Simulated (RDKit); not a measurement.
# One shape, several levels: CHClFIO (SMILES OC(F)(Cl)I)

Wanted: a comparison of 3 runs (MMFF94, UFF, extended Hückel) of CHClFIO. 

The results are computed with RDKit 2026.09.1.

1 further run of the same task is left out (set aside as unsound or not needed).

## 1. Starting point

The species is CHClFIO (6 atoms), meant as a singlet with charge 0. SMILES: `OC(F)(Cl)I`. Geometry: relaxed at GFN2-xTB. This is one conformer, not always the lowest.

Bond lengths: O1–C2 1.329 Å, C2–F3 1.354 Å, C2–Cl4 1.805 Å, C2–I5 2.156 Å, O1–H6 0.971 Å. Angles: O1–C2–F3 111.6°, O1–C2–Cl4 112.8°, O1–C2–I5 107.2°, F3–C2–Cl4 105.7°, F3–C2–I5 108.5°, Cl4–C2–I5 110.8°, C2–O1–H6 112.6°.

## 2. A single-point energy at MMFF94 (run 1)

Input file mol.xyz:

```xyz
6

O      0.035950     0.415020     1.052840
C      0.009020     0.000770    -0.209510
F      1.252900    -0.264910    -0.674700
Cl    -0.929870    -1.525830    -0.425830
I     -0.837440     1.595750    -1.387710
H      0.469430    -0.220800     1.644920
```

Input file job.py:

```python
# MMFF94 energy with RDKit
import json
import numpy as np
from rdkit import Chem
from rdkit.Chem import AllChem
from rdkit.Chem import rdDetermineBonds

m = Chem.MolFromXYZFile("mol.xyz")
rdDetermineBonds.DetermineBonds(m, charge=0)
print("perceived SMILES:", Chem.MolToSmiles(Chem.RemoveHs(m)))
symbols = [a.GetSymbol() for a in m.GetAtoms()]
start = m.GetConformer().GetPositions().copy()

props = AllChem.MMFFGetMoleculeProperties(m, mmffVariant="MMFF94")
ff = AllChem.MMFFGetMoleculeForceField(m, props)
e = ff.CalcEnergy()
g = np.array(ff.CalcGrad()).reshape(-1, 3)
print(f"MMFF94 energy {e:.5f} kcal/mol, gradient norm {np.linalg.norm(g):.4f} kcal/mol/angstrom")
print("atom  type  charge   gradient")
for i, a in enumerate(symbols):
    print(f"{a:<2}{i + 1:<3} {props.GetMMFFAtomType(i):4d} {props.GetMMFFPartialCharge(i):8.4f}  " + " ".join(f"{c:9.4f}" for c in g[i]))
names = ["Bond", "Angle", "StretchBend", "Oop", "Torsion", "VdW", "Ele"]
terms = []
for name in names:
    for other in names:
        getattr(props, f"SetMMFF{other}Term")(other == name)
    terms.append(AllChem.MMFFGetMoleculeForceField(m, props).CalcEnergy())
    print(f"{name:<12} {terms[-1]:11.5f} kcal/mol")
json.dump(dict(symbols=symbols, start=start.tolist(), energy=e, gradient=g.tolist(), charges_other=[props.GetMMFFPartialCharge(i) for i in range(len(symbols))], atom_types=[str(props.GetMMFFAtomType(i)) for i in range(len(symbols))], energy_term_names=names, energy_terms=terms), open("results.json", "w"))
```

The run is started by

```
python job.py
```

What it wrote:

```text
perceived SMILES: O[C@@](F)(Cl)I
MMFF94 energy -22.93702 kcal/mol, gradient norm 131.9707 kcal/mol/angstrom
atom  type  charge   gradient
O 1      6  -0.6800    -5.0437  -22.7754  -80.1195
C 2      1   1.1000    16.7001   31.9230   88.5639
F 3     11  -0.3400    -7.4624   -9.5824  -12.4567
Cl4     12  -0.2900    -0.8122  -20.2510   -7.9745
I 5     14  -0.1900    -3.0906   15.1020   -3.8472
H 6     21   0.4000    -0.2912    5.5837   15.8340
Bond             4.14809 kcal/mol
Angle            2.27456 kcal/mol
StretchBend     -0.72481 kcal/mol
Oop              0.00000 kcal/mol
Torsion          0.00484 kcal/mol
VdW             -0.05972 kcal/mol
Ele            -28.57999 kcal/mol
```

It took 0.22 s on 1 thread of Arm Neoverse V1, shared host.

## 3. The energy at UFF (run 2)

Input file mol.sdf:

```

     RDKit          3D

  6  5  0  0  0  0  0  0  0  0999 V2000
    0.0360    0.4150    1.0528 O   0  0  0  0  0  0  0  0  0  0  0  0
    0.0090    0.0008   -0.2095 C   0  0  1  0  0  0  0  0  0  0  0  0
    1.2529   -0.2649   -0.6747 F   0  0  0  0  0  0  0  0  0  0  0  0
   -0.9299   -1.5258   -0.4258 Cl  0  0  0  0  0  0  0  0  0  0  0  0
   -0.8374    1.5958   -1.3877 I   0  0  0  0  0  0  0  0  0  0  0  0
    0.4694   -0.2208    1.6449 H   0  0  0  0  0  0  0  0  0  0  0  0
  2  1  1  0
  2  3  1  6
  4  2  1  0
  5  2  1  0
  6  1  1  0
M  END
$$$$
```

Input file run.py:

```python
# UFF energy with RDKit
import json
import numpy as np
from rdkit import Chem
from rdkit.Chem import AllChem

molecule = Chem.MolFromMolFile("mol.sdf", removeHs=False)
symbols = [a.GetSymbol() for a in molecule.GetAtoms()]
start = molecule.GetConformer().GetPositions().copy()

ff = AllChem.UFFGetMoleculeForceField(molecule)
e = ff.CalcEnergy()
g = np.array(ff.CalcGrad()).reshape(-1, 3)
print(f"UFF energy {e:.5f} kcal/mol, gradient norm {np.linalg.norm(g):.4f} kcal/mol/angstrom")
json.dump(dict(symbols=symbols, start=start.tolist(), energy=e, gradient=g.tolist()), open("results.json", "w"))
```

The run is started by

```
python run.py
```

What it wrote:

```text
UFF energy 6.71295 kcal/mol, gradient norm 137.1060 kcal/mol/angstrom
```

It took 0.22 s on 1 thread of Arm Neoverse V1, shared host.

## 4. Energy and one-electron properties at extended Hückel (run 3)

mol.xyz is that of step 2.

Input file ff.py:

```python
# eht eht with RDKit
import json
import numpy as np
from rdkit import Chem
from rdkit.Chem import AllChem
from rdkit.Chem import rdDetermineBonds
from rdkit.Chem import rdEHTTools

molecule = Chem.MolFromXYZFile("mol.xyz")
symbols = [a.GetSymbol() for a in molecule.GetAtoms()]
start = molecule.GetConformer().GetPositions().copy()

ok, res = rdEHTTools.RunMol(molecule, keepOverlapAndHamiltonianMatrices=True)
if not ok:
    raise RuntimeError("the extended Hueckel run failed")
eps = np.array(res.GetOrbitalEnergies())
nel = res.numElectrons
homo = (nel + 1) // 2 - 1
print(f"{res.numOrbitals} orbitals, {nel} valence electrons, sum of one-electron energies {res.totalEnergy:.4f} eV")
for i in range(max(0, homo - 5), min(len(eps), homo + 4)):
    print(f"{i + 1:4d} {eps[i]:10.4f} eV", "(HOMO)" if i == homo else "(LUMO)" if i == homo + 1 else "")
q = np.array(res.GetAtomicCharges())
print("Mulliken charges:", " ".join(f"{a}{i + 1}={c:+.3f}" for i, (a, c) in enumerate(zip(symbols, q))))
op = res.GetReducedOverlapPopulationMatrix()
pairs = [(k, i, op[i * (i + 1) // 2 + k]) for i in range(len(symbols)) for k in range(i) if abs(op[i * (i + 1) // 2 + k]) > 0.1]
print("reduced overlap populations above 0.1")
for k, i, p in pairs:
    print(f"  {symbols[k]}{k + 1}-{symbols[i]}{i + 1} {p:7.3f}")
json.dump(dict(symbols=symbols, start=start.tolist(), energy=res.totalEnergy * 23.060548, homo=eps[homo], lumo=eps[homo + 1] if homo + 1 < len(eps) else None, orbital_energies=eps.round(4).tolist(), charges_mulliken=q.tolist(), bond_orders=[[k + 1, i + 1, round(p, 4)] for k, i, p in pairs], nel=nel), open("results.json", "w"))
```

The run is started by

```
python ff.py
```

What it wrote:

```text
!!! Warning !!! Distance between atoms 6 and 1 (0.970943 A) is suspicious.
21 orbitals, 32 valence electrons, sum of one-electron energies -616.2057 eV
  11   -14.8242 eV
  12   -14.0345 eV
  13   -13.8314 eV
  14   -13.2533 eV
  15   -12.5950 eV
  16   -12.3097 eV (HOMO)
  17    -2.3579 eV (LUMO)
  18     1.8298 eV
  19     5.8456 eV
Mulliken charges: O1=-0.802 C2=+1.351 F3=-0.585 Cl4=-0.226 I5=-0.157 H6=+0.419
reduced overlap populations above 0.1
  O1-C2   0.656
  C2-F3   0.502
  C2-Cl4   0.678
  C2-I5   0.612
  O1-H6   0.607
```

Run time: 0.2 s. Hardware: 1 thread of Arm Neoverse V1, shared host.

Atomic charges (e):

```tsv
atom	Mulliken
O1	-0.802
C2	+1.351
F3	-0.585
Cl4	-0.226
I5	-0.157
H6	+0.419
```

## 5. Overview of the runs

```tsv
run	level	task	energy (Eh)	largest force (eV/Å)	wall time
1	MMFF94	energy	-0.036552	4.146	0.22 s
2	UFF	energy	0.010698	4.040	0.22 s
3	extended Hückel	properties	-22.645143	–	0.2 s
```

## 6. Summary of results

```
                      quantity         value
run 3: sum of orbital energies  -22.64514 Eh
            run 3: HOMO energy     -12.31 eV
            run 3: LUMO energy      -2.36 eV
          run 3: HOMO–LUMO gap       9.95 eV
```

**Reading.** Force-field and semi-empirical energies have zeros of their own, so their totals don't compare. All runs together took 0.64 s, the longest 0.22 s.
